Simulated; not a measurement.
# MgH₁₂O₆ (+2): energies up the ladder, part 2 of 2

Wanted for MgH₁₂O₆ (+2): energies up the ladder. Charge +2.

Gaussian bases.

### 8 Single point, B3LYP-D4/def2-TZVPP

Input file input.yaml:

```yaml
crystal:
  periodic: [false, false, false]
  atoms:
    - { symbol: O, position_ang: [-1.10379129, -1.58845188, -0.77630895] }
    - { symbol: O, position_ang: [0.59346847, 0.52974148, -1.9273446] }
    - { symbol: O, position_ang: [1.10417949, 1.58944758, 0.77588229] }
    - { symbol: O, position_ang: [1.66609734, -1.24097169, 0.17153347] }
    - { symbol: O, position_ang: [-1.66563961, 1.24199897, -0.17195588] }
    - { symbol: O, position_ang: [-0.59299323, -0.52883341, 1.92691259] }
    - { symbol: Mg, position_ang: [0.00020372, 0.00049331, -0.00021872] }
    - { symbol: H, position_ang: [-1.62891594, -2.22325673, -0.27547048] }
    - { symbol: H, position_ang: [-1.1884283, -1.83099871, -1.70559861] }
    - { symbol: H, position_ang: [0.13911012, 1.13633352, -2.52331248] }
    - { symbol: H, position_ang: [1.37537842, 0.21518622, -2.39558034] }
    - { symbol: H, position_ang: [1.62918392, 2.2243355, 0.27502185] }
    - { symbol: H, position_ang: [1.1889057, 1.83192045, 1.70518319] }
    - { symbol: H, position_ang: [1.71627534, -2.17329673, -0.06893752] }
    - { symbol: H, position_ang: [2.5357154, -0.99428013, 0.50691428] }
    - { symbol: H, position_ang: [-2.53528475, 0.99537048, -0.50731106] }
    - { symbol: H, position_ang: [-1.71574681, 2.17432605, 0.06852249] }
    - { symbol: H, position_ang: [-0.13851501, -1.13536578, 2.52284987] }
    - { symbol: H, position_ang: [-1.37495297, -0.21444849, 2.3951786] }
total_charge: 2
basis:
  gaussian: { orbitals: def2-TZVPP }
hamiltonian:
  xc: { name: B3LYP }
  dispersion: d4
```

Run with:

```bash
dft run input.yaml --threads 8 --pin off --max-ram 22528MiB --backend cpu --events-out ev --progress --plain --runs-dir out
```

Log:

```text
Warning: RAYON_NUM_THREADS=8 ignored (pool sized by the plan → 8); use --threads N
Engine: dft, x86_64-unknown-linux-gnu
Functional definition: B3LYP
  parameter a0 = 0.2
  parameter ax = 0.72
  parameter ac = 0.81
  exchange = (1 - a0 - ax)*slater_x + ax*b88_x + a0*exact_x
  correlation = (1 - ac)*vwn_rpa_c + ac*lyp_c
1902 factors; their error is unknown
mean field evaluation 1: about -17868.8646 eV, gradient 1.9e2 eV
mean field evaluation 2: about -17773.4586 eV, gradient 2.9e2 eV
mean field evaluation 4: about -17920.1774 eV, gradient 3.4e0 eV
mean field evaluation 8: about -17920.2624 eV, gradient 5.8e-2 eV
mean field -17920.26240519 eV, -658.5574966007 hartree, gradient 1.1e-5 eV, S^2 0.000000; 0 other end points of the search recorded, 0 dependent functions left out
reference -17920.26269900 eV, -658.5575073980 hartree; 35, 35 occupied and 351, 351 virtual orbitals, 1902 factors
Total energy: -17920.70792474 eV, -658.5738691419 hartree
```

It took 9.9 s on 8 threads of Intel Xeon at 2.50GHz (Skylake/Cascade Lake), shared host; peak memory 1.1 GiB.

### 9 Single point, wB97M-V/def2-TZVPP

Changes to input.yaml since step 8:

```diff
@@ -26,3 +26,2 @@
 hamiltonian:
-  xc: { name: B3LYP }
-  dispersion: d4
+  xc: { name: wB97M-V }
```

Run with:

```bash
dft run input.yaml --threads 8 --pin off --max-ram 22528MiB --backend cpu --events-out ev --progress --plain --runs-dir out
```

Log (excerpt; [...] marks lines left out):

```text
Warning: RAYON_NUM_THREADS=8 ignored (pool sized by the plan → 8); use --threads N
[...]
Functional definition: wB97M-V
[...]
  gx(w, u) = 1 - cx + cx01*u + cx10*w
  gss(w, u) = css00 + css04*u^4 + css10*w + css20*w^2 + css43*w^4*u^3
  gos(w, u) = cos00 + cos10*w + (cos20 + cos21*u)*w^2 + (cos60 + cos61*u)*w^6
[...]
      + integral(e_c_pw_mod_opposite_spin*gos(b97_w_opposite, b97_u_opposite)) + vv10(b, c)
1902 factors; their error is unknown
486 factors; integrals over basis functions are off by at most 6.5e-6 eV
[...]
mean field -17914.80568418 eV, -658.3569658020 hartree, gradient 4.7e-6 eV, S^2 0.000000; 0 other end points of the search recorded, 0 dependent functions left out
reference -17914.80574334 eV, -658.3569679764 hartree; 35, 35 occupied and 351, 351 virtual orbitals, 1902 factors
Total energy: -17914.80574334 eV, -658.3569679764 hartree
```

It took 21 s on 8 threads of Intel Xeon at 2.50GHz (Skylake/Cascade Lake), shared host; peak memory 1.5 GiB.

### 10 Single point, B2PLYP/def2-TZVPP

Changes to input.yaml since step 9:

```diff
@@ -26,2 +26,2 @@
 hamiltonian:
-  xc: { name: wB97M-V }
+  xc: { name: B2PLYP }
```

Run with:

```bash
dft run input.yaml --threads 8 --pin off --max-ram 22528MiB --backend cpu --events-out ev --progress --plain --runs-dir out
```

Log (excerpt; [...] marks lines left out):

```text
Warning: RAYON_NUM_THREADS=8 ignored (pool sized by the plan → 8); use --threads N
[...]
Functional definition: B2PLYP
[...]
2440 factors; integrals over basis functions are off by at most 6.2e-4 eV
[...]
mean field -17894.73174194 eV, -657.6192620315 hartree, gradient 8.3e-6 eV, S^2 0.000000; 0 other end points of the search recorded, 0 dependent functions left out
7 core orbitals not correlated: weight in the atoms' cores, before any rotation towards them, 1.000 or more for the frozen orbitals, at most 0.000 for the correlated occupied ones
reference -17894.73192733 eV, -657.6192688446 hartree; 28, 28 occupied and 351, 351 virtual orbitals, 2440 factors
second order -55.47860574 eV of doubles, -0.00000000 eV of singles
Total energy: -17909.71115088 eV, -658.1697451567 hartree
```

Wall time 23 s (8 threads of Intel Xeon at 2.50GHz (Skylake/Cascade Lake), shared host); peak memory 1.5 GiB.

### 11 Single point, PBE0-D4/def2-TZVPP

Changes to input.yaml since step 10:

```diff
@@ -26,2 +26,3 @@
 hamiltonian:
-  xc: { name: B2PLYP }
+  xc: pbe0
+  dispersion: d4
```

Run with:

```bash
dft run input.yaml --threads 8 --pin off --max-ram 22528MiB --backend cpu --events-out ev --progress --plain --runs-dir out
```

Log:

```text
Warning: RAYON_NUM_THREADS=8 ignored (pool sized by the plan → 8); use --threads N
[... 2 set-up lines as earlier in the session ...]
  parameter a = 0.25
[... 2 set-up lines as earlier in the session ...]
  exchange = (1 - a)*pbe_x(kappa = kappa, mu = beta*pi^2/3) + a*exact_x
[... 1 set-up line as earlier in the session ...]
1902 factors; their error is unknown
mean field evaluation 1: about -17858.7373 eV, gradient 1.7e2 eV
mean field evaluation 2: about -17800.0771 eV, gradient 2.4e2 eV
mean field evaluation 4: about -17903.1470 eV, gradient 2.3e0 eV
mean field evaluation 8: about -17903.1617 eV, gradient 3.7e-2 eV
mean field evaluation 16: about -17903.2151 eV, gradient 3.4e-6 eV
mean field -17903.21511249 eV, -657.9310201491 hartree, gradient 3.5e-6 eV, S^2 0.000000; 0 other end points of the search recorded, 0 dependent functions left out
reference -17903.21514908 eV, -657.9310214936 hartree; 35, 35 occupied and 351, 351 virtual orbitals, 1902 factors
Total energy: -17903.46129620 eV, -657.9400672335 hartree
```

Wall time 9.2 s (8 threads of Intel Xeon at 2.50GHz (Skylake/Cascade Lake), shared host); peak memory 1.1 GiB.

### 12 Single point, LDA/def2-TZVPP

Changes to input.yaml since step 11:

```diff
@@ -26,3 +26,2 @@
 hamiltonian:
-  xc: pbe0
-  dispersion: d4
+  xc: lda
```

Run with:

```bash
dft run input.yaml --threads 8 --pin off --max-ram 22528MiB --backend cpu --events-out ev --progress --plain --runs-dir out
```

Log:

```text
Warning: RAYON_NUM_THREADS=8 ignored (pool sized by the plan → 8); use --threads N
[... 1 set-up line as earlier in the session ...]
Functional definition: SPW92
  exchange = slater_x
  correlation = pw_c
1902 factors; their error is unknown
mean field evaluation 1: about -17740.1208 eV, gradient 2.1e2 eV
mean field evaluation 2: about -17525.5545 eV, gradient 3.8e2 eV
mean field evaluation 4: about -17803.0224 eV, gradient 8.3e0 eV
mean field evaluation 8: about -17803.1765 eV, gradient 4.3e-2 eV
mean field -17803.15895195 eV, -654.2540240698 hartree, gradient 7.5e-5 eV, S^2 0.000000; 0 other end points of the search recorded, 0 dependent functions left out
reference -17803.15899831 eV, -654.2540257732 hartree; 35, 35 occupied and 351, 351 virtual orbitals, 1902 factors
Total energy: -17803.15899831 eV, -654.2540257732 hartree
```

Wall time 5.3 s (8 threads of Intel Xeon at 2.50GHz (Skylake/Cascade Lake), shared host); peak memory 0.72 GiB.

### 13 Single point, PBE0-D4/def2-SVP

Changes to input.yaml since step 12:

```diff
@@ -24,4 +24,5 @@
 basis:
-  gaussian: { orbitals: def2-TZVPP }
+  gaussian: { orbitals: def2-SVP }
 hamiltonian:
-  xc: lda
+  xc: pbe0
+  dispersion: d4
```

Run with:

```bash
dft run input.yaml --threads 8 --pin off --max-ram 22528MiB --backend cpu --events-out ev --progress --plain --runs-dir out
```

Log (excerpt; [...] marks lines left out):

```text
Warning: RAYON_NUM_THREADS=8 ignored (pool sized by the plan → 8); use --threads N
[... 7 set-up lines as earlier in the session ...]
1745 factors; their error is unknown
mean field evaluation 1: about -17847.3890 eV, gradient 1.5e2 eV
mean field evaluation 2: about -17811.5089 eV, gradient 2.1e2 eV
mean field evaluation 4: about -17886.1039 eV, gradient 3.0e-1 eV
mean field evaluation 8: about -17886.2099 eV, gradient 1.3e-1 eV
mean field -17886.20996578 eV, -657.3060925339 hartree, gradient 2.6e-5 eV, S^2 0.000000; 0 other end points of the search recorded, 0 dependent functions left out
reference -17886.21000939 eV, -657.3060941365 hartree; 35, 35 occupied and 127, 127 virtual orbitals, 1745 factors
Total energy: -17886.45615651 eV, -657.3151398765 hartree
```

Run time: 3 s. Hardware: 8 threads of Intel Xeon at 2.50GHz (Skylake/Cascade Lake), shared host; peak memory 0.41 GiB.

### 14 Single point, PBE-D4/def2-SVP

Changes to input.yaml since step 13:

```diff
@@ -26,3 +26,3 @@
 hamiltonian:
-  xc: pbe0
+  xc: pbe
   dispersion: d4
```

Run with:

```bash
dft run input.yaml --threads 8 --pin off --max-ram 22528MiB --backend cpu --events-out ev --progress --plain --runs-dir out
```

Log (excerpt; [...] marks lines left out):

```text
Warning: RAYON_NUM_THREADS=8 ignored (pool sized by the plan → 8); use --threads N
[... 6 set-up lines as earlier in the session ...]
1733 factors; their error is unknown
mean field evaluation 1: about -17831.3645 eV, gradient 1.8e2 eV
mean field evaluation 2: about -17686.9447 eV, gradient 3.2e2 eV
mean field evaluation 4: about -17885.1607 eV, gradient 2.4e0 eV
mean field evaluation 8: about -17885.1245 eV, gradient 1.4e-2 eV
mean field -17885.12449664 eV, -657.2662022786 hartree, gradient 1.7e-5 eV, S^2 0.000000; 0 other end points of the search recorded, 0 dependent functions left out
reference -17885.12455426 eV, -657.2662043961 hartree; 35, 35 occupied and 127, 127 virtual orbitals, 1733 factors
Total energy: -17885.40969733 eV, -657.2766832108 hartree
```

Wall time 2.4 s (8 threads of Intel Xeon at 2.50GHz (Skylake/Cascade Lake), shared host); peak memory 0.24 GiB.

### 15 The cation of multiplicity 2 at the same geometry, PBE0-D4/def2-TZVPP

Changes to input.yaml since step 14:

```diff
@@ -22,7 +22,10 @@
     - { symbol: H, position_ang: [-1.37495297, -0.21444849, 2.3951786] }
-total_charge: 2
+magnetization:
+  spin_polarized: true
+  initial_magnetization: 1
+total_charge: 3
 basis:
-  gaussian: { orbitals: def2-SVP }
+  gaussian: { orbitals: def2-TZVPP }
 hamiltonian:
-  xc: pbe
+  xc: pbe0
   dispersion: d4
```

Run with:

```bash
dft run input.yaml --threads 8 --pin off --max-ram 22528MiB --backend cpu --events-out ev --progress --plain --runs-dir out
```

Log (excerpt; [...] marks lines left out):

```text
Warning: RAYON_NUM_THREADS=8 ignored (pool sized by the plan → 8); use --threads N
[...]
[... 1 set-up line as earlier in the session ...]
[...]
1902 factors; their error is unknown
[...]
mean field -17883.09079323 eV, -657.1914650569 hartree, gradient 4.7e-5 eV, S^2 0.753622; 11 other end points of the search recorded, 0 dependent functions left out
reference -17883.09082569 eV, -657.1914662497 hartree; 35, 34 occupied and 351, 352 virtual orbitals, 1902 factors
Total energy: -17883.31975888 eV, -657.1998793893 hartree
```

It took 4.4 min on 8 threads of Intel Xeon at 2.50GHz (Skylake/Cascade Lake), shared host; peak memory 2.2 GiB.

### 16 The cation of multiplicity 2 at the same geometry, PBE-D4/def2-TZVPP

Changes to input.yaml since step 15:

```diff
@@ -29,3 +29,3 @@
 hamiltonian:
-  xc: pbe0
+  xc: pbe
   dispersion: d4
```

Run with:

```bash
dft run input.yaml --threads 8 --pin off --max-ram 22528MiB --backend cpu --events-out ev --progress --plain --runs-dir out
```

Log (excerpt; [...] marks lines left out):

```text
Warning: RAYON_NUM_THREADS=8 ignored (pool sized by the plan → 8); use --threads N
[...]
[... 1 set-up line as earlier in the session ...]
[...]
1902 factors; their error is unknown
[...]
mean field -17883.27810292 eV, -657.1983485610 hartree, gradient 1.7e-5 eV, S^2 0.751050; 11 other end points of the search recorded, 0 dependent functions left out
reference -17883.27814919 eV, -657.1983502613 hartree; 35, 34 occupied and 351, 352 virtual orbitals, 1902 factors
Total energy: -17883.54349761 eV, -657.2081016360 hartree
```

It took 2.4 min on 8 threads of Intel Xeon at 2.50GHz (Skylake/Cascade Lake), shared host; peak memory 1.9 GiB.

### 17 The cation of multiplicity 2 at the same geometry, r2SCAN-D4/def2-TZVPP

Changes to input.yaml since step 16:

```diff
@@ -29,3 +29,3 @@
 hamiltonian:
-  xc: pbe
+  xc: r2scan
   dispersion: d4
```

Run with:

```bash
dft run input.yaml --threads 8 --pin off --max-ram 22528MiB --backend cpu --events-out ev --progress --plain --runs-dir out
```

Log (excerpt; [...] marks lines left out):

```text
Warning: RAYON_NUM_THREADS=8 ignored (pool sized by the plan → 8); use --threads N
[...]
[... 1 set-up line as earlier in the session ...]
[...]
1902 factors; their error is unknown
[...]
mean field -17893.25202657 eV, -657.5648834948 hartree, gradient 1.6e-5 eV, S^2 0.752003; 9 other end points of the search recorded, 0 dependent functions left out
reference -17893.25204089 eV, -657.5648840207 hartree; 35, 34 occupied and 351, 352 virtual orbitals, 1902 factors
Total energy: -17893.32791219 eV, -657.5676722397 hartree
```

Wall time 2.7 min (8 threads of Intel Xeon at 2.50GHz (Skylake/Cascade Lake), shared host); peak memory 2.1 GiB.

### 18 The cation of multiplicity 2 at the same geometry, B3LYP-D4/def2-TZVPP

Changes to input.yaml since step 17:

```diff
@@ -29,3 +29,3 @@
 hamiltonian:
-  xc: r2scan
+  xc: { name: B3LYP }
   dispersion: d4
```

Run with:

```bash
dft run input.yaml --threads 8 --pin off --max-ram 22528MiB --backend cpu --events-out ev --progress --plain --runs-dir out
```

Log (excerpt; [...] marks lines left out):

```text
Warning: RAYON_NUM_THREADS=8 ignored (pool sized by the plan → 8); use --threads N
[...]
[... 1 set-up line as earlier in the session ...]
[...]
1902 factors; their error is unknown
[...]
mean field -17900.26566376 eV, -657.8226299074 hartree, gradient 3.7e-5 eV, S^2 0.753134; 12 other end points of the search recorded, 0 dependent functions left out
reference -17900.26594064 eV, -657.8226400826 hartree; 35, 34 occupied and 351, 352 virtual orbitals, 1902 factors
Total energy: -17900.68099062 eV, -657.8378928878 hartree
```

Wall time 2.6 min (8 threads of Intel Xeon at 2.50GHz (Skylake/Cascade Lake), shared host); peak memory 2.2 GiB.

### 19 The cation of multiplicity 2 at the same geometry, wB97M-V/def2-TZVPP

Changes to input.yaml since step 18:

```diff
@@ -29,3 +29,2 @@
 hamiltonian:
-  xc: { name: B3LYP }
-  dispersion: d4
+  xc: { name: wB97M-V }
```

Run with:

```bash
dft run input.yaml --threads 8 --pin off --max-ram 22528MiB --backend cpu --events-out ev --progress --plain --runs-dir out
```

Log (excerpt; [...] marks lines left out):

```text
Warning: RAYON_NUM_THREADS=8 ignored (pool sized by the plan → 8); use --threads N
[...]
[... 1 set-up line as earlier in the session ...]
[...]
  gx(w, u) = 1 - cx + cx01*u + cx10*w
  gss(w, u) = css00 + css04*u^4 + css10*w + css20*w^2 + css43*w^4*u^3
  gos(w, u) = cos00 + cos10*w + (cos20 + cos21*u)*w^2 + (cos60 + cos61*u)*w^6
[...]
      + integral(e_c_pw_mod_opposite_spin*gos(b97_w_opposite, b97_u_opposite)) + vv10(b, c)
1902 factors; their error is unknown
486 factors; integrals over basis functions are off by at most 6.5e-6 eV
[...]
mean field -17893.90626430 eV, -657.5889262878 hartree, gradient 1.9e-5 eV, S^2 0.753834; 5 other end points of the search recorded, 0 dependent functions left out
reference -17893.90631837 eV, -657.5889282749 hartree; 35, 34 occupied and 351, 352 virtual orbitals, 1902 factors
Total energy: -17893.90631837 eV, -657.5889282749 hartree
```

Run time: 7.6 min. Hardware: 8 threads of Intel Xeon at 2.50GHz (Skylake/Cascade Lake), shared host; peak memory 3.5 GiB.

### 20 The cation of multiplicity 2 at the same geometry, B2PLYP/def2-TZVPP

Changes to input.yaml since step 19:

```diff
@@ -29,2 +29,2 @@
 hamiltonian:
-  xc: { name: wB97M-V }
+  xc: { name: B2PLYP }
```

Run with:

```bash
dft run input.yaml --threads 8 --pin off --max-ram 22528MiB --backend cpu --events-out ev --progress --plain --runs-dir out
```

Log (excerpt; [...] marks lines left out):

```text
Warning: RAYON_NUM_THREADS=8 ignored (pool sized by the plan → 8); use --threads N
[...]
[... 1 set-up line as earlier in the session ...]
[...]
2440 factors; integrals over basis functions are off by at most 6.2e-4 eV
[...]
mean field -17873.81501441 eV, -656.8505864726 hartree, gradient 2.2e-6 eV, S^2 0.763096; 14 other end points of the search recorded, 0 dependent functions left out
7 core orbitals not correlated: weight in the atoms' cores, before any rotation towards them, 1.000 or more for the frozen orbitals, at most 0.000 for the correlated occupied ones
reference -17873.81518771 eV, -656.8505928413 hartree; 28, 27 occupied and 351, 352 virtual orbitals, 2440 factors
second order -55.51115236 eV of doubles, -0.00000000 eV of singles
Total energy: -17888.80319885 eV, -657.4013920914 hartree
```

It took 3.5 min on 8 threads of Intel Xeon at 2.50GHz (Skylake/Cascade Lake), shared host; peak memory 2 GiB.

### 21 The levels compared

```csv
level,O1–Mg7 (Å),O2–Mg7 (Å),O3–Mg7 (Å),rotational constants (MHz),highest frequency (cm⁻¹),CPU time
PBE0-D4/def2-TZVP,2.0847,2.0847,2.0847,"1486.8, 1486.7, 1486.6",-,6.8 min
PBE0-D4/def2-SVP,2.0880,2.0880,2.0880,"1481.4, 1481.3, 1481.3",3904,2.8 min
```

Constants are for the commonest isotopes at the equilibrium geometry; times are CPU times of the relaxations.

### 22 Vertical ionisation energy

```csv
level,vertical ionisation energy (eV),from B2PLYP/def2-TZVPP (eV),CPU time of both
PBE0-D4/def2-TZVPP,20.142,-0.766,31 min
PBE-D4/def2-TZVPP,19.079,-1.829,14 min
r2SCAN-D4/def2-TZVPP,19.425,-1.483,19 min
B3LYP-D4/def2-TZVPP,20.027,-0.881,20 min
wB97M-V/def2-TZVPP,20.899,-0.009,58 min
B2PLYP/def2-TZVPP,20.908,+0.000,26 min
```

### 23 Outcome

This closing draws on all 2 parts.

| quantity | value |
| --- | --- |
| O1–Mg7 at PBE0-D4/def2-SVP | 2.088 Å |
| O2–Mg7 at PBE0-D4/def2-SVP | 2.088 Å |
| O3–Mg7 at PBE0-D4/def2-SVP | 2.088 Å |
| frequencies at PBE0-D4/def2-SVP | 98 to 3904 cm⁻¹ |
| vertical ionisation energy, B2PLYP/def2-TZVPP | 20.908 eV |

In words: The O1–Mg7 distance spreads over 0.003 Å, from PBE0-D4/def2-TZVP (shortest) to PBE0-D4/def2-SVP. No mode is imaginary, so the geometry is a minimum. For the vertical ionisation energy, wB97M-V/def2-TZVPP comes nearest to B2PLYP/def2-TZVPP (-0.01 eV) and PBE-D4/def2-TZVPP is farthest (-1.83 eV).
